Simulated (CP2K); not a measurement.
# GFN1-xTB run of C2H8OSi (SMILES CC[SiH2]O)

Aim: the energy change on altering one bond length of C2H8OSi at GFN1-xTB, from 2 runs. 

Program for the calculation: CP2K 2026.2.

1 further run of the same task is left out (set aside as unsound or not needed).

**1. The molecule**

C2H8OSi: 12 atoms, total charge 0, spin state singlet. SMILES: `CC[SiH2]O`. The coordinates come from a PBE0-D4/def2-TZVP relaxation. This is one conformer, not always the lowest.

Bond lengths: C1–C2 1.526 Å, C2–Si3 1.868 Å, Si3–O4 1.653 Å, C1–H5 1.094 Å, C1–H6 1.093 Å, C1–H7 1.093 Å, C2–H8 1.096 Å, C2–H9 1.097 Å, Si3–H10 1.494 Å, Si3–H11 1.484 Å, O4–H12 0.957 Å. Some angles: C1–C2–Si3 113.6°, C2–Si3–O4 112.4°, C1–C2–H8 110.5°, C1–C2–H9 110.5°, Si3–C2–H8 108.4°, Si3–C2–H9 107.5°, C2–C1–H5 111.5°, C2–C1–H6 111.3°, C2–C1–H7 111.8°, C2–Si3–H10 108.7°.

**2. The energy at GFN1-xTB**

Input file molecule.xyz:

```xyz
12

C     -1.462000    -0.315100    -0.130400
C     -0.193100    -0.595200     0.670600
Si     1.348100     0.138200    -0.088600
O      1.258000     1.782700    -0.229600
H     -1.384700    -0.701300    -1.150800
H     -1.659100     0.758300    -0.198700
H     -2.341400    -0.775300     0.326800
H     -0.292100    -0.210900     1.691700
H     -0.031100    -1.675800     0.767200
H      1.555800    -0.473500    -1.435500
H      2.530600    -0.124900     0.769100
H      0.748100     2.137600    -0.957900
```

Input file qs.inp:

```
&GLOBAL
    PROJECT qs
    RUN_TYPE ENERGY
    PRINT_LEVEL MEDIUM
&END GLOBAL

&FORCE_EVAL
    METHOD QUICKSTEP
    &DFT
        CHARGE 0
        MULTIPLICITY 1
        &QS
            METHOD XTB
            EPS_DEFAULT 1.0E-10
            &XTB
                GFN_TYPE TBLITE
                &TBLITE
                    METHOD GFN1
                &END TBLITE
                CHECK_ATOMIC_CHARGES F
            &END XTB
        &END QS
        &POISSON
            PERIODIC NONE
            POISSON_SOLVER ANALYTIC
        &END POISSON
        &SCF
            SCF_GUESS ATOMIC
            EPS_SCF 1.0E-06
            MAX_SCF 150
            ADDED_MOS 4
            &DIAGONALIZATION
                ALGORITHM STANDARD
            &END DIAGONALIZATION
            &MIXING
                METHOD DIRECT_P_MIXING
                ALPHA 0.4
            &END MIXING
            &SMEAR ON
                METHOD FERMI_DIRAC
                ELECTRONIC_TEMPERATURE [K] 300
            &END SMEAR
        &END SCF
        &PRINT
            &MOMENTS
                PERIODIC F
                REFERENCE COM
                MAX_MOMENT 1
            &END MOMENTS
            &MO ON
                ENERGIES T
                OCCUPATION_NUMBERS T
                NDIGITS 6
                &EACH
                    QS_SCF 0
                &END EACH
                ADD_LAST NUMERIC
            &END MO
            &HIRSHFELD OFF
            &END HIRSHFELD
        &END PRINT
    &END DFT
    &SUBSYS
        &CELL
            ABC [angstrom] 20.9 19.8 19.1
            PERIODIC NONE
        &END CELL
        &TOPOLOGY
            COORD_FILE_NAME molecule.xyz
            COORD_FILE_FORMAT XYZ
            &CENTER_COORDINATES
            &END CENTER_COORDINATES
        &END TOPOLOGY
    &END SUBSYS
&END FORCE_EVAL
```

Started as:

```sh
$ OMP_NUM_THREADS=1 cp2k.psmp -i qs.inp -o qs.out
```

Standard output:

```text
CP2K| version string:                                       CP2K version 2026.2
 CP2K| Input file name                                                    qs.inp

 GLOBAL| Basis set file name                                           BASIS_SET
 GLOBAL| Potential file name                                           POTENTIAL
 GLOBAL| Coordinate file name                                       molecule.xyz
 GLOBAL| Method name                                                        CP2K
 GLOBAL| Project name                                                         qs
 GLOBAL| Run type                                                         ENERGY
 GLOBAL| FFT library                                                       FFTW3
 GLOBAL| Diagonalization library                                       ScaLAPACK
 GLOBAL| Global print level                                               MEDIUM
 GLOBAL| Total number of message passing processes                             1
 GLOBAL| Number of threads for this process                                    1
 GLOBAL| CPU model name                     Intel(R) Xeon(R) Processor @ 2.70GHz

 CELL| Volume [angstrom^3]:                                          7903.962000
 CELL| Vector a [angstrom]:      20.900     0.000     0.000   |a| =    20.900000
 CELL| Vector b [angstrom]:       0.000    19.800     0.000   |b| =    19.800000
 CELL| Vector c [angstrom]:       0.000     0.000    19.100   |c| =    19.100000
 CELL| Angle (b,c), alpha [degree]:                                    90.000000
 CELL| Angle (a,c), beta  [degree]:                                    90.000000
 CELL| Angle (a,b), gamma [degree]:                                    90.000000
 CELL| Numerically orthorhombic:                                             YES
 CELL| Periodicity                                                          NONE

 GENERATE|  Preliminary Number of Bonds generated:                             0
 GENERATE|  Achieved consistency in connectivity generation.

                  #####   #####        #     #   #     #       #
                 #     # #     #      #    ##### #     #   # #####  ####
                 #     # #           #       #   ###   #       #   #    #
                 #     #  #####     #        #   #  #  #   #   #   ######
                 #   # #       #   #         #   #   # #   #   #   #
                 #    #  #     #  #          #   #  #  # # #   #    #   #
                  #### #  #####  #           #   ###   ##  #   #     ###

                                   GFN1-xTB
                                 Version 0.0

 xTB| Parameter file                                             xTB1_parameters
 xTB| Basis expansion STO-NG                                                   6
 xTB| Basis expansion STO-NG for Hydrogen                                      4
 xTB| Repulsive pair potential accuracy                               0.1000E-09
 xTB| Repulsive enhancement factor                                      0.000000
 xTB| Halogen interaction potential                                            T
 xTB| Halogen interaction potential cutoff radius                         20.000
 xTB| Nonbonded interactions                                                   F
 xTB| vdW potential type:                                              DFTD3(BJ)
 xTB| D3 Dispersion: Parameter                                         dftd3.dat
 xTB| Huckel constants ks kp kd                        1.850     2.250     2.000
 xTB| Huckel constants ksp k2sh                                  2.080     2.850
 xTB| Mataga-Nishimoto exponent                                            2.000
 xTB| Repulsion potential exponent                                         1.500
 xTB| Coordination number scaling kcn(s) kcn(p) kc     0.006    -0.003    -0.005
 xTB| Electronegativity scaling                                           -0.007
 xTB| Halogen potential scaling kxr kx2                          1.300     0.440
 xTB| SCC mixer:                                                       AUTO
 xTB| tblite accuracy:                                                 1.000E+00
 xTB| tblite SCC mixer damping:                                            0.400
 xTB| tblite SCC mixer iterations:                                           250
 xTB| tblite SCC mixer memory:                                               250
 xTB| tblite SCC mixer solver:                                         GVD
 xTB| tblite SCC mixer omega0:                                         1.000E-02
 xTB| tblite SCC mixer min weight:                                     1.000E+00
 xTB| tblite SCC mixer max weight:                                     1.000E+05
 xTB| tblite SCC mixer weight factor:                                  1.000E-02

 ATOMIC KIND INFORMATION

  1. Atomic kind: C                                     Number of atoms:       2

     Orbital Basis Set                                                 C _STO-6G

       Number of orbital shell sets:                                           2
       Number of orbital shells:                                               2
       Number of primitive Cartesian functions:                               12
       Number of Cartesian basis functions:                                    4
       Number of spherical basis functions:                                    4
       Norm type:                                                              3

     AE Potential information for                                         Carbon
       Gaussian exponent of the core charge distribution:               3.373250
       Electronic configuration (s p d ...):                       2   2   0   0

  2. Atomic kind: Si                                    Number of atoms:       1

     Orbital Basis Set                                                 Si_STO-6G

       Number of orbital shell sets:                                           3
       Number of orbital shells:                                               3
       Number of primitive Cartesian functions:                               16
       Number of Cartesian basis functions:                                   10
       Number of spherical basis functions:                                    9
       Norm type:                                                              3

     AE Potential information for                                        Silicon
       Gaussian exponent of the core charge distribution:               1.623245
       Electronic configuration (s p d ...):                       2   2   0   0

  3. Atomic kind: O                                     Number of atoms:       1

     Orbital Basis Set                                                 O _STO-6G

       Number of orbital shell sets:                                           2
       Number of orbital shells:                                               2
       Number of primitive Cartesian functions:                               12
       Number of Cartesian basis functions:                                    4
       Number of spherical basis functions:                                    4
       Norm type:                                                              3

     AE Potential information for                                         Oxygen
       Gaussian exponent of the core charge distribution:               3.753049
       Electronic configuration (s p d ...):                       2   4   0   0

  4. Atomic kind: H                                     Number of atoms:       8

     Orbital Basis Set                                                 H _STO-7G

       Number of orbital shell sets:                                           2
       Number of orbital shells:                                               2
       Number of primitive Cartesian functions:                               11
       Number of Cartesian basis functions:                                    2
       Number of spherical basis functions:                                    2
       Norm type:                                                              3

     AE Potential information for                                       Hydrogen
       Gaussian exponent of the core charge distribution:              12.500000
       Electronic configuration (s p d ...):                       1   0   0   0

 MOLECULE KIND INFORMATION

 All atoms are their own molecule, skipping detailed information

 TOTAL NUMBERS AND MAXIMUM NUMBERS

  Total number of            - Atomic kinds:                                   4
                             - Atoms:                                         12
                             - Shell sets:                                    25
                             - Shells:                                        25
                             - Primitive Cartesian functions:                140
                             - Cartesian basis functions:                     38
                             - Spherical basis functions:                     37

  Maximum angular momentum of the orbital basis functions:                     2

 MODULE QUICKSTEP: ATOMIC COORDINATES IN ANGSTROM

   Atom Kind Element         X             Y             Z       Z(eff)     Mass
      1    1 C     6      8.893400      9.354000      9.291500   4.0000  12.0107
      2    1 C     6     10.162300      9.073900     10.092500   4.0000  12.0107
      3    2 Si   14     11.703500      9.807300      9.333300   4.0000  28.0855
[... 8 lines of this table left out ...]
     12    4 H     1     11.103500     11.806700      8.464000   1.0000   1.0079

 SCF PARAMETERS         Density guess:                                    ATOMIC
                        --------------------------------------------------------
                        max_scf:                                             150
                        max_scf_history:                                       0
                        max_diis:                                              4
                        --------------------------------------------------------
                        eps_scf:                                        1.00E-06
                        eps_scf_history:                                0.00E+00
                        eps_diis:                                       1.00E-01
                        eps_eigval:                                     1.00E-05
                        --------------------------------------------------------
                        level_shift [a.u.]:                             0.000000
                        added MOs                                        24    0
                        --------------------------------------------------------
                        Mixing method:                           DIRECT_P_MIXING
                        --------------------------------------------------------
                        Smear method:                                FERMI_DIRAC
                        Electronic temperature [K]:                        300.0
                        Electronic temperature [a.u.]:                  9.50E-04
                        Accuracy threshold:                             1.00E-10
                        --------------------------------------------------------
                        No outer SCF

 PW_GRID| Information for grid number                                          1
 PW_GRID| Cutoff [a.u.]                                                      1.0
 PW_GRID| spherical cutoff:                                                   NO
 PW_GRID|   Bounds   1             -9       8                Points:          18
 PW_GRID|   Bounds   2             -9       8                Points:          18
 PW_GRID|   Bounds   3             -9       8                Points:          18
 PW_GRID| Volume element (a.u.^3)   9.146         Volume (a.u.^3)     53338.5801
 PW_GRID| Grid span                                                    FULLSPACE

 POISSON| Solver                                                        ANALYTIC
 POISSON| Periodicity                                                       NONE

 Extrapolation method: initial_guess

 Number of electrons:                                                         26
 Number of occupied orbitals:                                                 13
 Number of molecular orbitals:                                                37

 Number of orbital functions:                                                 37
 Number of independent orbital functions:                                     37

 SCF WAVEFUNCTION OPTIMIZATION

  Step     Update method      Time    Convergence         Total energy    Change
  ------------------------------------------------------------------------------
     1 TBLite/Diag 0.40E+00    0.0     0.56809238       -14.7694335064 -1.48E+01
     2 TBLite/Diag 0.40E+00    0.0     0.51846729       -15.0871276403 -3.18E-01
     3 TBLite/Diag 0.40E+00    0.0     0.11033322       -15.1638907486 -7.68E-02
     4 TBLite/Diag 0.40E+00    0.0     0.07644064       -15.1751291282 -1.12E-02
     5 TBLite/Diag 0.40E+00    0.0     0.01960775       -15.1751449408 -1.58E-05
     6 TBLite/Diag 0.40E+00    0.0     0.00555799       -15.1752963572 -1.51E-04
     7 TBLite/Diag 0.40E+00    0.0     0.00255295       -15.1753117045 -1.53E-05
     8 TBLite/Diag 0.40E+00    0.0     0.00039434       -15.1753117040  5.90E-10
     9 TBLite/Diag 0.40E+00    0.0     0.00022468       -15.1753118245 -1.21E-07
    10 TBLite/Diag 0.40E+00    0.0     0.00000208       -15.1753118245 -2.77E-11
    11 TBLite/Diag 0.40E+00    0.0     0.00000171       -15.1753118246 -1.36E-11
    12 TBLite/Diag 0.40E+00    0.0     0.00000114       -15.1753118246 -3.14E-12
    13 TBLite/Diag 0.40E+00    0.0     0.00000010       -15.1753118246 -4.09E-14

  *** SCF run converged in    13 steps ***

  Core Hamiltonian energy:                                    -15.36388409012140
  Repulsive potential energy:                                   0.15431703978625
  Electrostatic energy:                                         0.03785244836733
  Self-consistent dispersion energy:                            0.00000000000000
  Non-self consistent dispersion energy:                       -0.00359722258734
  Correction for halogen bonding:                               0.00000000000000
  Electronic entropic energy:                                  -0.00000000000000
  Fermi energy:                                                -0.20478143789736

  Total energy:                                               -15.17531182455516
  Total energy (extrapolated to T->0):                        -15.17531182455516

 MULLIKEN POPULATION ANALYSIS

  # Atom   Element   Kind        Atomic population                    Net charge
       1     C          1                 4.064335                     -0.064335
       2     C          1                 4.141509                     -0.141509
       3     Si         2                 3.646297                      0.353703
[... 8 lines of this table left out ...]
      12     H          4                 0.630655                      0.369345
 # Total charge                          26.000000                     -0.000000

 TB_DIPOLE| Dipole type                                             non-periodic
 TB_DIPOLE| Ref. Point [Bohr]      20.49251234      18.77796171      17.80820331
 TB_DIPOLE| Moment [a.u.]          -0.36057672      -0.01343736      -0.38573315
 TB_DIPOLE| Moment [Debye]         -0.91649453      -0.03415435      -0.98043577
 TB_DIPOLE| Derivative [a.u.]       0.00000000       0.00000000       0.00000000

 MO| EIGENVALUES AND OCCUPATION NUMBERS
 MO|
 MO|  Index      Eigenvalue [a.u.]        Eigenvalue [eV]             Occupation
 MO|      1              -0.770531             -20.967209               2.000000
 MO|      2              -0.640630             -17.432440               2.000000
 MO|      3              -0.628643             -17.106259               2.000000
[... 33 lines of this table left out ...]
 MO|     37               1.335835              36.349930               0.000000
 MO| Sum:                                                              26.000000
 MO| E(Fermi):           -0.204781 a.u.         -5.572386 eV
 MO| Band gap:            0.248609 a.u.          6.764992 eV

 ENERGY| Total FORCE_EVAL ( QS ) energy [hartree]            -15.175311824555155

 MEMORY| Estimated peak process memory [MiB]                                 192

 -------------------------------------------------------------------------------
 ----                             MULTIGRID INFO                            ----
 -------------------------------------------------------------------------------
 total grid count     :          2652              cutoff [a.u.]            1.00

 -------------------------------------------------------------------------------
 -                                                                             -
 -                                T I M I N G                                  -
 -                                                                             -
 -------------------------------------------------------------------------------
 SUBROUTINE                       CALLS  ASD         SELF TIME        TOTAL TIME
                                MAXIMUM       AVERAGE  MAXIMUM  AVERAGE  MAXIMUM
 CP2K                                 1  1.0    0.005    0.005    0.062    0.062
 qs_energies                          1  2.0    0.000    0.000    0.043    0.043
 scf_env_do_scf                       1  3.0    0.000    0.000    0.036    0.036
 scf_env_do_scf_inner_loop           13  4.0    0.002    0.002    0.035    0.035
 qs_scf_new_mos                      13  5.0    0.000    0.000    0.029    0.029
 calculate_dm_sparse                 14  6.0    0.000    0.000    0.015    0.015
 cp_dbcsr_plus_fm_fm_t               14  7.0    0.000    0.000    0.015    0.015
 dbcsr_multiply_generic              14  8.0    0.001    0.001    0.011    0.011
 qs_init_subsys                       1  2.0    0.004    0.004    0.010    0.010
 eigensolver                         14  6.0    0.000    0.000    0.008    0.008
 copy_dbcsr_to_fm                    27  6.4    0.000    0.000    0.008    0.008
 dbcsr_complete_redistribute         55  8.2    0.003    0.003    0.007    0.007
 cp_fm_syevd                         14  7.0    0.000    0.000    0.006    0.006
 make_m2s                            28  9.0    0.000    0.000    0.006    0.006
 qs_diis_b_step                      12  6.0    0.000    0.000    0.005    0.005
 -------------------------------------------------------------------------------

 -------------------------------------------------------------------------------
```

Wall time 1.5 s (1 thread of Intel Xeon at 2.70GHz, shared host); peak memory 0.19 GiB.

(Continued in part 2 of 2.)
